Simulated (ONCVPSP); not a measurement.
**Pseudopotential generation for silver: ONCV, PBEsol**

Aim: build the potential from the settings below, then test how well it stands in for the atom: other configurations, scattering, ghost states and the plane-wave cutoff that it needs.

The numbers are computed with ONCVPSP 4.0.1 (PBEsol, scalar-relativistic, spin-unpolarised reference atom).

### 1 Starting point

Typed settings, in words:

| Property | Result |
| --- | --- |
| element | silver (Ag, Z = 47) |
| type | optimised norm-conserving Vanderbilt (ONCV) |
| frozen core | [Kr] |
| valence charge | 11 |
| reference configuration | 4d10 5s1 |
| partial waves | 5s: rc 2.20 bohr, ncon 4, nbas 7, qcut 2.8 1/bohr, 3 projectors, debl 3.7 Ha; p scattering state at 0.45 Ha: rc 2.35 bohr, ncon 5, nbas 10, qcut 3.6 1/bohr, 2 projectors, debl 0.7 Ha; 4d: rc 1.10 bohr, ncon 3, nbas 8, qcut 7.6 1/bohr, 2 projectors, debl 3.3 Ha |
| local potential | polynomial inside 0.75 bohr (lpopt 5, dvloc0 3 Ha) |
| core correction | Teter function fitted to the true core (icmod 2), fcfact 0.25 |

An earlier all-electron run gives the scale for the radii.

All-electron outer shells of the reference configuration (PBEsol, scalar-relativistic, ld1.x):

| shell | level (eV) | outermost node (bohr) | outermost maximum (bohr) |
| --- | --- | --- | --- |
| 4p | -58.51 | 0.44 | 0.87 |
| 4d | -7.45 | 0.43 | 1.04 |
| 5s | -4.42 | 1.11 | 2.49 |
| 5p | -0.67 | 1.25 | 3.76 |

### 2 Generation

Input file Ag.dat:

```
# ATOM AND REFERENCE CONFIGURATION
# atsym  z   nc   nv     iexc    psfile
  Ag 47.00    8    2  -116133      upf
#
#   n    l    f
    1    0    2.00
    2    0    2.00
    2    1    6.00
    3    0    2.00
    3    1    6.00
    3    2   10.00
    4    0    2.00
    4    1    6.00
    4    2   10.00
    5    0    1.00
#
# PSEUDOPOTENTIAL AND OPTIMIZATION
# lmax
    2
#
#   l,   rc,      ep,       ncon, nbas, qcut
    0    2.20    0.00    4    7    2.80
    1    2.35    0.45    5   10    3.60
    2    1.10    0.00    3    8    7.60
#
# LOCAL POTENTIAL
# lloc, lpopt,  rc(5),   dvloc0
    4    5    0.75    3.00
#
# VANDERBILT-KLEINMAN-BYLANDER PROJECTORs
# l, nproj, debl
    0    3    3.70
    1    2    0.70
    2    2    3.30
#
# MODEL CORE CHARGE
# icmod, fcfact, rcfact
    2    0.25    0.65
#
# LOG DERIVATIVE ANALYSIS
# epsh1, epsh2, depsh
   -2.00    5.00    0.02
#
# OUTPUT GRID
# rlmax, drl
    6.00    0.01
#
# TEST CONFIGURATIONS
# ncnf
    4
# nvcnf
#   n    l    f
    2
    4    2   10.00
    5    0    0.00
#
    2
    4    2    9.00
    5    0    0.00
#
    2
    4    2    8.00
    5    0    0.00
#
    3
    4    2    9.00
    5    0    1.00
    5    1    1.00
#
```

Run with:

```console
oncvpsp.x < Ag.dat > Ag.out
```

The output, Ag.out (without the consistency checks and plot data):

```text
ONCVPSP  (Optimized Norm-Conservinng Vanderbilt PSeudopotential)
scalar-relativistic version 4.0.1

#   n    l    f        energy (Ha)
    1    0    2.00    -9.3035701E+02
    2    0    2.00    -1.3699048E+02
    2    1    6.00    -1.2289883E+02
    3    0    2.00    -2.5104840E+01
    3    1    6.00    -2.0477290E+01
    3    2   10.00    -1.3174361E+01
    4    0    2.00    -3.4900353E+00
    4    1    6.00    -2.1503360E+00
    4    2   10.00    -2.7389483E-01
    5    0    1.00    -1.6247501E-01

Reference configufation results
  iterations    30
  all-electron total energy (Ha)   -5.31350355D+03

Begin loop to  construct optimized pseudo wave functions
and semi-local pseudopoentials for all angular momenta

   Wellstate for l =  0  n =  8
     eigenvalue =   3.5375
     asymptotic potential =   4.0375
     half-point radius =  4.3739

   Wellstate for l =  0  n =  9
     eigenvalue =   7.2375
     asymptotic potential =   7.7375
     half-point radius =  3.8238

Calculating optimized projector #   1

 for l=   0

    Fraction of norm inside rc  0.232785
    Optimizing pswf for qcut=   2.80 a_B^-1,  ecut=   3.92 Ha
    Residual kinetic energy error=  1.22D-03 Ha

    Energy error per electron        Cutoff
         Ha          eV             Ha
         0.01000     0.27211        2.45
         0.00100     0.02721        4.10
         0.00010     0.00272       13.03
         0.00001     0.00027       20.59

Calculating optimized projector #   2

 for l=   0

    Fraction of norm inside rc  0.097579
    Optimizing pswf for qcut=   2.80 a_B^-1,  ecut=   3.92 Ha
    Residual kinetic energy error=  3.25D-01 Ha

    Energy error per electron        Cutoff
         Ha          eV             Ha
         0.01000     0.27211       10.83
         0.00100     0.02721       24.67
         0.00010     0.00272       30.13
         0.00001     0.00027       33.71

Calculating optimized projector #   3

 for l=   0

    Fraction of norm inside rc  0.108901
    Optimizing pswf for qcut=   2.80 a_B^-1,  ecut=   3.92 Ha
    Residual kinetic energy error=  9.36D-01 Ha

    Energy error per electron        Cutoff
         Ha          eV             Ha
         0.01000     0.27211       40.21
         0.00100     0.02721       48.39
         0.00010     0.00272       59.69
         0.00001     0.00027       81.61

   Wellstate for l =  1  n =  6
     eigenvalue =   0.4500
     asymptotic potential =   0.9500
     half-point radius =  6.8311

   Wellstate for l =  1  n =  6
     eigenvalue =   1.1500
     asymptotic potential =   1.6500
     half-point radius =  4.1603

Calculating optimized projector #   1

 for l=   1

    Fraction of norm inside rc  0.151810
    Optimizing pswf for qcut=   3.60 a_B^-1,  ecut=   6.47 Ha
    Residual kinetic energy error=  7.84D-05 Ha

    Energy error per electron        Cutoff
         Ha          eV             Ha
         0.01000     0.27211        1.88
         0.00100     0.02721        4.22
         0.00010     0.00272        6.04
         0.00001     0.00027       53.71

Calculating optimized projector #   2

 for l=   1

    Fraction of norm inside rc  0.269273
    Optimizing pswf for qcut=   3.60 a_B^-1,  ecut=   6.47 Ha
    Residual kinetic energy error=  5.59D-03 Ha

    Energy error per electron        Cutoff
         Ha          eV             Ha
         0.01000     0.27211        4.40
         0.00100     0.02721       35.80
         0.00010     0.00272       72.26
         0.00001     0.00027       79.70

   Wellstate for l =  2  n =  6
     eigenvalue =   3.0261
     asymptotic potential =   3.5261
     half-point radius =  3.0568

Calculating optimized projector #   1

 for l=   2

    Fraction of norm inside rc  0.369879
    Optimizing pswf for qcut=   7.62 a_B^-1,  ecut=  29.00 Ha
    Residual kinetic energy error=  2.78D-03 Ha

    Energy error per electron        Cutoff
         Ha          eV             Ha
         0.01000     0.27211       24.83
         0.00100     0.02721       38.78
         0.00010     0.00272      193.47
         0.00001     0.00027      327.46

Calculating optimized projector #   2

 for l=   2

    Fraction of norm inside rc  0.070129
    Optimizing pswf for qcut=   7.62 a_B^-1,  ecut=  29.00 Ha
    Residual kinetic energy error=  2.97D-03 Ha

    Energy error per electron        Cutoff
         Ha          eV             Ha
         0.01000     0.27211       24.86
         0.00100     0.02721       32.39
         0.00010     0.00272       57.74
         0.00001     0.00027      119.67

Construct Vanderbilt / Kleinmman-Bylander projectors

B matrix Hermiticity error, ll=   0
   1   2    1.5164E-04
   1   3   -1.7584E-04
   2   3    2.1706E-04

  Orthonormal projector coefficients  2.5884E+01  5.1891E+00  7.0086E-01

B matrix Hermiticity error, ll=   1
   1   2   -3.1714E-05

  Orthonormal projector coefficients  1.1631E+01  2.1433E+00

B matrix Hermiticity error, ll=   2
   1   2   -4.0220E-04

  Orthonormal projector coefficients  9.9921E+00  3.6789E+00

Model core correction analysis
  based on d2Exc/dn_idn_j

d2excae - all-electron derivatives

   -1.821222D-02   -7.724335D-03
   -7.721733D-03   -3.164054D-02

d2excps - pseudofunction derivatives with no core correction

   -2.869302D-02   -8.508031D-03
   -8.505145D-03   -3.211780D-02

rms 2nd derivative error    5.275007E-03

amplitude prefactor, scale prefactor
    1.9756    1.5697

d2excps - pseudofunction derivatives with core correction

   -2.195868D-02   -8.069264D-03
   -8.066562D-03   -3.193740D-02

rms 2nd derivative error    1.894859E-03

Pseudoatom total energy  -37.676912

Diagnostic tests using Vanderbilt-Kleinman-Bylander pseudopotentials
  1 or more projectors used as specified by nproj input data

   l    rcore       rmatch      e in        delta e   norm test  slope test

   0   2.2127823   2.2799671  -0.1624750  -0.0000003   1.0000210   1.0000123
   0   2.2127823   2.2799671   3.5375250   0.0000547   1.0002628   1.0002628
   0   2.2127823   2.2799671   7.2375250   0.0000550   1.0005724   1.0005724

   1   2.3632870   2.4350415   0.4500000   0.0000033   1.0000878   1.0000878
   1   2.3632870   2.4350415   1.1500000   0.0000041   1.0001331   1.0001331

   2   1.1055361   1.1391025  -0.2738948  -0.0001237   1.0000416   0.9991584
   2   1.1055361   1.1391025   3.0261052  -0.0000326   1.0004396   1.0004396

 Testing for bound ghosts
   n   l    E NL Schr. Eq   E Basis Diag.   E Cutoff

       0                       -5.339643     53.12  WARNING - GHOST(-)
   1   0       -0.162475       -0.153290     53.12

       1                       -4.070680     89.30  WARNING - GHOST(-)

   3   2       -0.274019       -0.243791    281.01

 Testing for highly-localized positive-energy ghosts
       l    <radius>/rc     E Basis Diag.   E Cutoff

       0        0.403751        8.320540     53.12  WARNING - GHOST(+)

Test configuration 0

   n   l     f        eae           eps        diff
   1   0  2.0000 -930.35701219
   2   0  2.0000 -136.99047868
   2   1  6.0000 -122.89883150
   3   0  2.0000  -25.10483980
   3   1  6.0000  -20.47729013
   3   2 10.0000  -13.17436085
   4   0  2.0000   -3.49003526
   4   1  6.0000   -2.15033603
   4   2 10.0000   -0.27389483   -0.27401857   -1.24D-04
   5   0  1.0000   -0.16247501   -0.16247531   -3.05D-07

    Total energies and differences
      AE_ref= -5.31350355D+03  AE_tst= -5.31350355D+03  dif=  0.00D+00
      PS_ref= -3.76769123D+01  PS_tst= -3.76769123D+01  dif=  3.55D-14
      PSP excitation error= -3.55D-14

Test configuration 1

   n   l     f        eae           eps        diff
   1   0  2.0000 -930.65753480
   2   0  2.0000 -137.28676295
   2   1  6.0000 -123.19535569
   3   0  2.0000  -25.40264045
   3   1  6.0000  -20.77507942
   3   2 10.0000  -13.47176177
   4   0  2.0000   -3.79194555
   4   1  6.0000   -2.45351131
   4   2 10.0000   -0.57486795   -0.57373781    1.13D-03

    Total energies and differences
      AE_ref= -5.31350355D+03  AE_tst= -5.31321889D+03  dif=  2.85D-01
      PS_ref= -3.76769123D+01  PS_tst= -3.73919092D+01  dif=  2.85D-01
      PSP excitation error= -3.40D-04

Test configuration 2

   n   l     f        eae           eps        diff
   1   0  2.0000 -931.19350190
   2   0  2.0000 -137.82685710
   2   1  6.0000 -123.73515024
   3   0  2.0000  -25.94045598
   3   1  6.0000  -21.31289659
   3   2 10.0000  -14.01008475
   4   0  2.0000   -4.31787903
   4   1  6.0000   -2.97330117
   4   2  9.0000   -1.06154441   -1.06443611   -2.89D-03

    Total energies and differences
      AE_ref= -5.31350355D+03  AE_tst= -5.31240622D+03  dif=  1.10D+00
      PS_ref= -3.76769123D+01  PS_tst= -3.65787297D+01  dif=  1.10D+00
      PSP excitation error= -8.55D-04

Test configuration 3

   n   l     f        eae           eps        diff
   1   0  2.0000 -931.80879764
   2   0  2.0000 -138.44799173
   2   1  6.0000 -124.35596590
   3   0  2.0000  -26.55550157
   3   1  6.0000  -21.92794732
   3   2 10.0000  -14.62617065
   4   0  2.0000   -4.90926016
   4   1  6.0000   -3.55577982
   4   2  8.0000   -1.60685933   -1.61939781   -1.25D-02

    Total energies and differences
      AE_ref= -5.31350355D+03  AE_tst= -5.31107655D+03  dif=  2.43D+00
      PS_ref= -3.76769123D+01  PS_tst= -3.52416834D+01  dif=  2.44D+00
      PSP excitation error= -8.23D-03

Test configuration 4

psatom: WARNING lschvkbb convergence error n,l,iter=   2   1   2
ea(ii),et,emin,emax -2.660837E-01 -2.926920E-01 -2.926920E-01 -2.926920E-01
run_config: WARNING for fully non-local PS atom, stg. 2
 WARNING no output for configuration 5
```

Wall time 4.4 s (1 thread of AMD EPYC 9R45, shared host).

Partial waves on a coarse radial grid (AE all-electron, PS pseudo):

| r (bohr) | 5s AE | 5s PS |
| --- | --- | --- |
| 0.118 | -0.0859 | 0.0026 |
| 0.235 | 0.1530 | 0.0073 |
| 0.353 | 0.1128 | 0.0159 |
| 0.470 | -0.0721 | 0.0295 |
| 0.588 | -0.2191 | 0.0488 |
| 0.705 | -0.2711 | 0.0735 |
| 0.822 | -0.2412 | 0.1039 |
| 0.940 | -0.1582 | 0.1402 |
| 1.058 | -0.0494 | 0.1822 |
| 1.175 | 0.0647 | 0.2293 |
| 1.292 | 0.1738 | 0.2809 |
| 1.410 | 0.2727 | 0.3359 |
| 1.528 | 0.3579 | 0.3913 |
| 1.645 | 0.4285 | 0.4439 |
| 1.763 | 0.4861 | 0.4920 |
| 1.880 | 0.5310 | 0.5327 |
| 1.998 | 0.5654 | 0.5656 |
| 2.115 | 0.5899 | 0.5899 |
| 2.232 | 0.6063 | 0.6063 |
| 2.350 | 0.6159 | 0.6158 |
| 2.468 | 0.6194 | 0.6194 |
| 2.585 | 0.6181 | 0.6181 |
| 2.702 | 0.6126 | 0.6126 |
| 2.820 | 0.6037 | 0.6037 |
| 2.938 | 0.5920 | 0.5920 |
| 3.055 | 0.5783 | 0.5782 |

Densities times 4π (e/bohr³); a dash where the program caps the true core:

| r (bohr) | pseudo valence | true core | model core |
| --- | --- | --- | --- |
| 0.118 | 0.04743 | – | 12.91 |
| 0.353 | 2.297 | – | 11.47 |
| 0.588 | 8.224 | 45.2 | 9.035 |
| 0.822 | 10.33 | 17.71 | 6.283 |
| 1.058 | 7.166 | 7.825 | 3.799 |
| 1.292 | 4.203 | 2.859 | 1.984 |
| 1.528 | 2.324 | 0.9441 | 0.8623 |
| 1.763 | 1.294 | 0.3025 | 0.3017 |
| 1.998 | 0.7416 | 0.09623 | 0.07817 |
| 2.232 | 0.4402 | 0.03088 | 0.01245 |
| 2.468 | 0.2685 | 0.009885 | 0.0005118 |
| 2.702 | 0.1692 | 0.003226 | 0.0001351 |
| 2.938 | 0.1089 | 0.001052 | 0.0002577 |

### 3 Transferability, from the output's test configurations

1 test gave no usable energy difference (4d9 5s1 5p1).

Energies count from the reference configuration 4d10 5s1; the error is all-electron less pseudo.

```csv
valence configuration,charge,ΔE all-electron (eV),error AE − PS (meV)
4d10 5s0,+1,7.746,-9.3
4d9 5s0,+2,29.860,-23
4d8 5s0,+3,66.042,-224
```

### 4 Logarithmic derivatives

Taken from the files of the generation run. The phase is arctan(r·R′/R) of the radial function R, unwrapped, with energies in Ha. A pole is an energy at which the radial function vanishes at the test radius. The pseudo phase is shifted by a multiple of π to meet the all-electron one at the reference energy. Levels narrower than the energy grid can be missing from the poles. The last column is the largest difference on the grid between −0.5 and +0.5 Ha.

```tsv
channel	radius (bohr)	reference (Ha)	poles AE	poles PS	window around the reference with phases within 0.05 rad (Ha)	largest difference near zero (rad)
s	2.24	-0.16	1.77	1.76	the whole range	0.001
p	2.39	0.45	2.04	2.01, 3.90	-1.9 to 2.7	0.007
d	1.12	-0.27	4.44	4.43	the whole range	0.000
```

Phases (rad) along the scan:

| E (Ha) | p AE | p PS | s AE | s PS |
| --- | --- | --- | --- | --- |
| -1.98 | 1.373 | 1.299 | 1.232 | 1.226 |
| -1.62 | 1.286 | 1.260 | 1.165 | 1.160 |
| -1.26 | 1.218 | 1.203 | 1.055 | 1.051 |
| -0.90 | 1.119 | 1.108 | 0.844 | 0.841 |
| -0.54 | 0.935 | 0.926 | 0.354 | 0.352 |
| -0.18 | 0.494 | 0.488 | -0.511 | -0.511 |
| 0.18 | -0.429 | -0.430 | -1.058 | -1.059 |
| 0.54 | -1.055 | -1.055 | -1.294 | -1.295 |
| 0.90 | -1.305 | -1.305 | -1.417 | -1.418 |
| 1.26 | -1.429 | -1.429 | -1.494 | -1.495 |
| 1.62 | -1.505 | -1.506 | -1.550 | -1.551 |
| 1.98 | -1.562 | -1.565 | -1.597 | -1.598 |
| 2.34 | -1.612 | -1.624 | -1.642 | -1.643 |
| 2.70 | -1.662 | -1.713 | -1.691 | -1.691 |
| 3.06 | -1.722 | -2.188 | -1.751 | -1.752 |
| 3.42 | -1.812 | -4.534 | -1.842 | -1.842 |
| 3.78 | -1.991 | -4.689 | -2.010 | -2.011 |
| 4.14 | -2.541 | -4.750 | -2.450 | -2.453 |
| 4.50 | -3.815 | -4.795 | -3.535 | -3.545 |
| 4.86 | -4.308 | -4.840 | -4.176 | -4.181 |

### 5 Convergence and ghost test

Read off the output, the cutoffs (Ha) at which the residual kinetic energy of the hardest occupied pseudo-wave falls to 1 and 0.1 mHa per electron: 39 Ha and 193 Ha.

The program's own ghost test: GHOST(-) flagged for s at -145.3 eV, p at -110.8 eV; GHOST(+) flagged for s at 226.4 eV.

Cutoff (Ha) at which the first wave of each channel reaches a given error (Ha per electron):

| error | s | p | d |
| --- | --- | --- | --- |
| 1.0e-02 | 2.4 | 1.9 | 24.8 |
| 3.2e-03 | 3.3 | 3.3 | 28.6 |
| 1.0e-03 | 4.1 | 4.2 | 38.8 |
| 3.2e-04 | 7.3 | 5.1 | 93.0 |
| 1.0e-04 | 13.0 | 6.0 | 193.5 |
| 3.2e-05 | 18.2 | 27.8 | 225.0 |
| 1.0e-05 | 20.6 | 53.7 | 327.5 |

### 6 Results

```
                                                quantity                                    value
  cutoffs for 1 and 0.1 mHa per electron, occupied waves                         39 Ha and 193 Ha
                                            bound ghosts         s at -145.30 eV, p at -110.77 eV
                                          GHOST(+) flags                              s at 226 eV
                            largest test error (AE − PS)  -224 meV, for 4d8 5s0 (1 test unsolved)
largest phase difference near zero energy, channels read                                0.007 rad
 rms error of d²Exc/dn², without and with the model core                        5.28 and 1.89 mHa
```

In words: It has a bound ghost (s, p), a state that the atom doesn't have, and that rules the file out. The worst unpolarised test, 4d8 5s0, is off by 224 meV on 66.0 eV; by total energies transferability rates as poor. That test lies far up in energy; among those under 40 eV, nearer to bonding, the largest error is 23 meV. Of the tests 1 gave no usable energy difference, which is a warning in itself. The potential is hard: the looser tolerance needs 39 Ha. The tighter tolerance needs 193 Ha, and converged work needs a cutoff nearer that. At the looser tolerance the 4d wave is the slowest; 5s needs 4 Ha. Near zero energy the phases of the channels with partial waves agree within 0.007 rad. The program also flags highly localised states, GHOST(+) (s).
